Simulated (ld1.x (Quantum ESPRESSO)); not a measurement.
# A PAW potential for selenium, from input to tests

Aim: build the potential from the settings below, then test how well it stands in for the atom: other configurations, scattering, ghost states and the plane-wave cutoff that it needs.

Program: ld1.x (Quantum ESPRESSO) 7.5. Reference atom: PBEsol, scalar-relativistic, spherical and spin-unpolarised. All values are calculated.

### Step 1. Settings

Typed settings, in words:

- element: selenium (Se, Z = 34)
- type: PAW
- frozen core: [Ne]
- valence charge: 24
- reference configuration: 3s2 3p6 3d10 4s2 4p4
- partial waves: 3s (bound): rcut 0.85, rcutus 0.95 bohr; 4s (bound): rcut 0.85, rcutus 0.95 bohr; 3p (bound): rcut 1.10, rcutus 1.15 bohr; 4p (bound): rcut 1.10, rcutus 1.15 bohr; 3d (bound): rcut 0.85, rcutus 1.00 bohr; 3d channel at -3.5 Ry: rcut 0.85, rcutus 1.00 bohr
- local potential: all-electron potential smoothed inside 0.85 bohr (lloc = -1)
- core correction: a·sin(br)/r model core, default radius (core density twice the valence density)
- augmentation charge: BG, radius 0.90 bohr

An earlier all-electron run gives the scale for the radii.

All-electron outer shells of the reference configuration (PBEsol, scalar-relativistic, ld1.x):

| shell | level (eV) | outermost node (bohr) | outermost maximum (bohr) |
| --- | --- | --- | --- |
| 2s | -1605.96 | 0.06 | 0.17 |
| 2p | -1412.93 | – | 0.13 |
| 3s | -213.09 | 0.24 | 0.50 |
| 3p | -152.76 | 0.21 | 0.50 |
| 3d | -53.12 | – | 0.45 |
| 4s | -17.29 | 0.70 | 1.51 |
| 4p | -6.51 | 0.74 | 1.80 |

### Step 2. Generation

Se.in reads:

```
 &input
   title='Se', zed=34., rel=1, dft='PBESOL', iswitch=3,
   config='[Ar] 3d10 4s2 4p4',
   nld=3, rlderiv=1.25, eminld=-18.0, emaxld=5.0, deld=0.04
 /
 &inputp
   pseudotype=3, lpaw=.true., tm=.true., lloc=-1, rcloc=0.85,
   nlcc=.true.,
   which_augfun='BG', rmatch_augfun=0.90,
   file_pseudopw='Se.UPF', file_wfcaegen='ae.wfc', file_wfcncgen='nc.wfc', file_beta='beta', file_chi='chi', file_wfcusgen='us.wfc'
 /
6
3S  1  0   2.00   0.00  0.85  0.95  0.0
4S  2  0   2.00   0.00  0.85  0.95  0.0
3P  2  1   6.00   0.00  1.10  1.15  0.0
4P  3  1   4.00   0.00  1.10  1.15  0.0
3D  3  2  10.00   0.00  0.85  1.00  0.0
3D  3  2   0.00  -3.50  0.85  1.00  0.0
 &test
   configts(1)='3s2 3p6 3d10 4s2 4p4'
 /
```

Run with:

```console
$ ld1.x < Se.in > Se.out
```

The output, Se.out (without the banner and most projector matrices):

```text
     Program LD1 v.7.5
     --------------------------- All-electron run ----------------------------

     Se
     scalar relativistic calculation

     atomic number is 34.00
     dft =PBESOL   lsd =0 sic =0 latt =0  beta=0.20 tr2=1.0E-14
     Exchange-correlation= PBESOL
                           (   1   4  10   8   0   0   0)
     mesh =1211 r(mesh) =  99.34906 a.u. xmin = -7.00 dx = 0.01250
     1 Ry =  13.60569312 eV, c = 137.03599908

     n l     nl                  e(Ry)          e(Ha)          e(eV)
     1 0     1S 1( 2.00)      -918.3905      -459.1953    -12495.3394
     2 0     2S 1( 2.00)      -118.0358       -59.0179     -1605.9587
     2 1     2P 1( 6.00)      -103.8487       -51.9243     -1412.9329
     3 0     3S 1( 2.00)       -15.6618        -7.8309      -213.0903
     3 1     3P 1( 6.00)       -11.2273        -5.6137      -152.7552
     3 2     3D 1(10.00)        -3.9042        -1.9521       -53.1197
     4 0     4S 1( 2.00)        -1.2709        -0.6355       -17.2916
     4 1     4P 1( 4.00)        -0.4785        -0.2392        -6.5101

     final scf error:  7.0E-15 reached in  37 iterations

     Etot =   -4856.606378 Ry,   -2428.303189 Ha,  -66077.495998 eV

     Ekin =    4955.356302 Ry,    2477.678151 Ha,   67421.057162 eV
     Encl =  -11711.959396 Ry,   -5855.979698 Ha, -159349.325415 eV
     Eh   =    2072.227662 Ry,    1036.113831 Ha,   28194.093646 eV
     Exc  =    -172.230946 Ry,     -86.115473 Ha,   -2343.321391 eV

     normalization and overlap integrals

     s(1S/1S) =  1.000000  <r> =   0.0441  <r2> =    0.0026  r(max) =   0.0287
     s(2S/2S) =  1.000000  <r> =   0.1961  <r2> =    0.0453  r(max) =   0.1651
     s(2P/2P) =  1.000000  <r> =   0.1712  <r2> =    0.0359  r(max) =   0.1318
     s(3S/3S) =  1.000000  <r> =   0.5745  <r2> =    0.3801  r(max) =   0.5021
     s(3P/3P) =  1.000000  <r> =   0.5899  <r2> =    0.4084  r(max) =   0.5021
     s(3D/3D) =  1.000000  <r> =   0.6308  <r2> =    0.4982  r(max) =   0.4544
     s(4S/4S) =  1.000000  <r> =   1.7946  <r2> =    3.7050  r(max) =   1.5085
     s(4P/4P) =  1.000000  <r> =   2.2971  <r2> =    6.2421  r(max) =   1.7970

     ------------------------ End of All-electron run ------------------------

     --------------------- Generating PAW atomic setup --------------------

      Generating local potential from pseudized AE potential:
      Matching radius rcloc =   0.8500

      Local pseudo, rcloc= 0.860 Estimated cut-off energy=    33.18 Ry

      Computing core charge for nlcc:

       r > 0.26 : true rho core
       r < 0.26 : rho core = a sin(br)/r    a= 135.30  b=  10.07

      Integrated core pseudo-charge :   4.89
      Wfc-us  3S rcutus= 0.950  Estimated cut-off energy=    60.26 Ry
      Wfc-us  4S rcutus= 0.950  Estimated cut-off energy=   123.47 Ry
      Wfc-us  3P rcutus= 1.160  Estimated cut-off energy=    64.77 Ry
      Wfc-us  4P rcutus= 1.160  Estimated cut-off energy=    49.63 Ry
      Wfc-us  3D rcutus= 0.999  Estimated cut-off energy=   118.44 Ry
      Wfc-us  3D rcutus= 0.999  Estimated cut-off energy=   122.29 Ry

     Required augmentation: BG   radius:    0.900000
     Message from routine us2paw:
     WARNING: using Bloechl style augmentation functions is not a good idea, as analytical overlap are not implemented in pwscf: use BESSEL or GAUSS instead.
     Message from routine us2paw:
     WARNING: using Bloechl style augmentation functions is not a good idea, as analytical overlap are not implemented in pwscf: use BESSEL or GAUSS instead.
     Message from routine us2paw:
     WARNING: using Bloechl style augmentation functions is not a good idea, as analytical overlap are not implemented in pwscf: use BESSEL or GAUSS instead.
     Message from routine us2paw:
     WARNING: using Bloechl style augmentation functions is not a good idea, as analytical overlap are not implemented in pwscf: use BESSEL or GAUSS instead.
     [... 1 repeated line left out ...]
     WARNING: using Bloechl style augmentation functions is not a good idea, as analytical overlap are not implemented in pwscf: use BESSEL or GAUSS instead.
     [... 1 repeated line left out ...]
     WARNING: using Bloechl style augmentation functions is not a good idea, as analytical overlap are not implemented in pwscf: use BESSEL or GAUSS instead.
     [... 1 repeated line left out ...]
     WARNING: using Bloechl style augmentation functions is not a good idea, as analytical overlap are not implemented in pwscf: use BESSEL or GAUSS instead.
     [... 1 repeated line left out ...]
     WARNING: using Bloechl style augmentation functions is not a good idea, as analytical overlap are not implemented in pwscf: use BESSEL or GAUSS instead.
     [... 1 repeated line left out ...]
     WARNING: using Bloechl style augmentation functions is not a good idea, as analytical overlap are not implemented in pwscf: use BESSEL or GAUSS instead.
     [... 1 repeated line left out ...]
     WARNING: using Bloechl style augmentation functions is not a good idea, as analytical overlap are not implemented in pwscf: use BESSEL or GAUSS instead.
     [... 1 repeated line left out ...]
     WARNING: using Bloechl style augmentation functions is not a good idea, as analytical overlap are not implemented in pwscf: use BESSEL or GAUSS instead.
     [... 1 repeated line left out ...]
     WARNING: using Bloechl style augmentation functions is not a good idea, as analytical overlap are not implemented in pwscf: use BESSEL or GAUSS instead.
     [... 1 repeated line left out ...]
     WARNING: using Bloechl style augmentation functions is not a good idea, as analytical overlap are not implemented in pwscf: use BESSEL or GAUSS instead.
     [... 1 repeated line left out ...]
     WARNING: using Bloechl style augmentation functions is not a good idea, as analytical overlap are not implemented in pwscf: use BESSEL or GAUSS instead.
     [... 1 repeated line left out ...]
     WARNING: using Bloechl style augmentation functions is not a good idea, as analytical overlap are not implemented in pwscf: use BESSEL or GAUSS instead.
     [... 1 repeated line left out ...]
     WARNING: using Bloechl style augmentation functions is not a good idea, as analytical overlap are not implemented in pwscf: use BESSEL or GAUSS instead.
     [... 1 repeated line left out ...]
     WARNING: using Bloechl style augmentation functions is not a good idea, as analytical overlap are not implemented in pwscf: use BESSEL or GAUSS instead.
     [... 1 repeated line left out ...]
     WARNING: using Bloechl style augmentation functions is not a good idea, as analytical overlap are not implemented in pwscf: use BESSEL or GAUSS instead.
     [... 1 repeated line left out ...]
     WARNING: using Bloechl style augmentation functions is not a good idea, as analytical overlap are not implemented in pwscf: use BESSEL or GAUSS instead.
     [... 1 repeated line left out ...]
     WARNING: using Bloechl style augmentation functions is not a good idea, as analytical overlap are not implemented in pwscf: use BESSEL or GAUSS instead.
     [... 1 repeated line left out ...]
     WARNING: using Bloechl style augmentation functions is not a good idea, as analytical overlap are not implemented in pwscf: use BESSEL or GAUSS instead.
     [... 1 repeated line left out ...]
     WARNING: using Bloechl style augmentation functions is not a good idea, as analytical overlap are not implemented in pwscf: use BESSEL or GAUSS instead.
     [... 1 repeated line left out ...]
     WARNING: using Bloechl style augmentation functions is not a good idea, as analytical overlap are not implemented in pwscf: use BESSEL or GAUSS instead.
     [... 1 repeated line left out ...]
     WARNING: using Bloechl style augmentation functions is not a good idea, as analytical overlap are not implemented in pwscf: use BESSEL or GAUSS instead.
     [... 1 repeated line left out ...]
     WARNING: using Bloechl style augmentation functions is not a good idea, as analytical overlap are not implemented in pwscf: use BESSEL or GAUSS instead.
     Gaussians generated with zeta:    37.345679

     Estimated PAW energy = -852.988289 Ryd

     The PAW screened D coefficients
    14.33644     9.11257     0.00000     0.00000     0.00000     0.00000
     9.11257     4.21295     0.00000     0.00000     0.00000     0.00000
     0.00000     0.00000    -7.10927    -1.29162     0.00000     0.00000
     0.00000     0.00000    -1.29162     0.15604     0.00000     0.00000
     0.00000     0.00000     0.00000     0.00000    -4.99218    -2.66099
     0.00000     0.00000     0.00000     0.00000    -2.66099    -1.41712

     The PAW descreened D coefficients (US)
    -3.54525    -7.86850     0.00000     0.00000     0.00000     0.00000
    -7.86850    -6.37927     0.00000     0.00000     0.00000     0.00000
     0.00000     0.00000    37.60619    11.54837     0.00000     0.00000
     0.00000     0.00000    11.54837     2.29551     0.00000     0.00000
     0.00000     0.00000     0.00000     0.00000    34.22782    18.78031
     0.00000     0.00000     0.00000     0.00000    18.78031    10.30418

     ------------------- End of pseudopotential generation -------------------

     [... the all-electron block is printed once more ...]


     Computing logarithmic derivative in   1.24285
     Computing logarithmic derivative in   1.24285
     Computing the partial wave expansion
     R is outside the sphere for l=    0 j= 0.00
     R is outside the sphere for l=    0 j= 0.00
     R is outside the sphere for l=    1 j= 0.00
     R is outside the sphere for l=    1 j= 0.00
     R is outside the sphere for l=    2 j= 0.00
     R is outside the sphere for l=    2 j= 0.00

     ---------------------- Testing the pseudopotential ----------------------

     Se
     scalar relativistic calculation

     atomic number is 34.00   valence charge is 24.00
     dft = SLA  PW   PSX  PSC   lsd =0 sic =0 latt =0  beta=0.20 tr2=1.0E-14
     mesh =1211 r(mesh) =  99.34906 xmin = -7.00 dx = 0.01250

     n l     nl             e AE (Ry)        e PS (Ry)    De AE-PS (Ry)
     1 0     3S   1( 2.00)      -15.66185      -15.66146       -0.00039
     2 1     3P   1( 6.00)      -11.22730      -11.22680       -0.00051
     3 2     3D   1(10.00)       -3.90422       -3.90377       -0.00045
     2 0     4S   1( 2.00)       -1.27091       -1.27086       -0.00005
     3 1     4P   1( 4.00)       -0.47848       -0.47844       -0.00004

     eps = 9.2E-15  iter = 23

     Etot =   -4856.606378 Ry,   -2428.303189 Ha,  -66077.495998 eV
     Etotps =  -852.988735 Ry,    -426.494367 Ha,  -11605.502960 eV

     Ekin =     815.882777 Ry,     407.941388 Ha,   11100.650687 eV
     Encl =   -2117.551640 Ry,   -1058.775820 Ha,  -28810.757787 eV
     Ehrt =     620.912589 Ry,     310.456294 Ha,    8447.946141 eV
     Ecxc =    -172.232460 Ry,     -86.116230 Ha,   -2343.342001 eV
     (Ecc =     -26.213883 Ry,     -13.106941 Ha,    -356.658043 eV)

     ---------------------- End of pseudopotential test ----------------------
```

Wall time 2.5 s (1 thread, shared host). This counts the later configuration tests of the new file too.

All-electron and pseudo partial waves u(r) = r·R(r), from the program's wave files:

```csv
r (bohr),3s AE,3s PS,4p AE,4p PS
0.057,-0.0027,0.3317,0.1391,-0.0017
0.115,-0.7538,0.6525,0.1850,-0.0065
0.172,-0.6572,0.9362,0.0902,-0.0136
0.230,-0.1012,1.1797,-0.0550,-0.0219
0.288,0.5165,1.3680,-0.1844,-0.0299
0.345,0.9970,1.4938,-0.2695,-0.0356
0.402,1.3032,1.5597,-0.3083,-0.0375
0.460,1.4525,1.5682,-0.3063,-0.0339
0.518,1.4770,1.5243,-0.2721,-0.0232
0.575,1.4196,1.4396,-0.2166,-0.0050
0.632,1.3136,1.3246,-0.1472,0.0216
0.690,1.1804,1.1884,-0.0687,0.0569
0.747,1.0412,1.0469,0.0115,0.0993
0.805,0.9018,0.9049,0.0928,0.1491
0.862,0.7735,0.7744,0.1699,0.2030
0.920,0.6550,0.6550,0.2441,0.2610
0.977,0.5518,0.5518,0.3118,0.3189
1.035,0.4603,0.4603,0.3748,0.3769
1.092,0.3832,0.3832,0.4307,0.4310
1.150,0.3165,0.3165,0.4815,0.4815
1.208,0.2603,0.2603,0.5262,0.5262
1.265,0.2142,0.2142,0.5646,0.5646
1.322,0.1757,0.1757,0.5977,0.5977
1.380,0.1433,0.1433,0.6262,0.6262
1.438,0.1166,0.1166,0.6500,0.6500
1.495,0.0951,0.0951,0.6689,0.6689
```

[end of part 1 of 2]
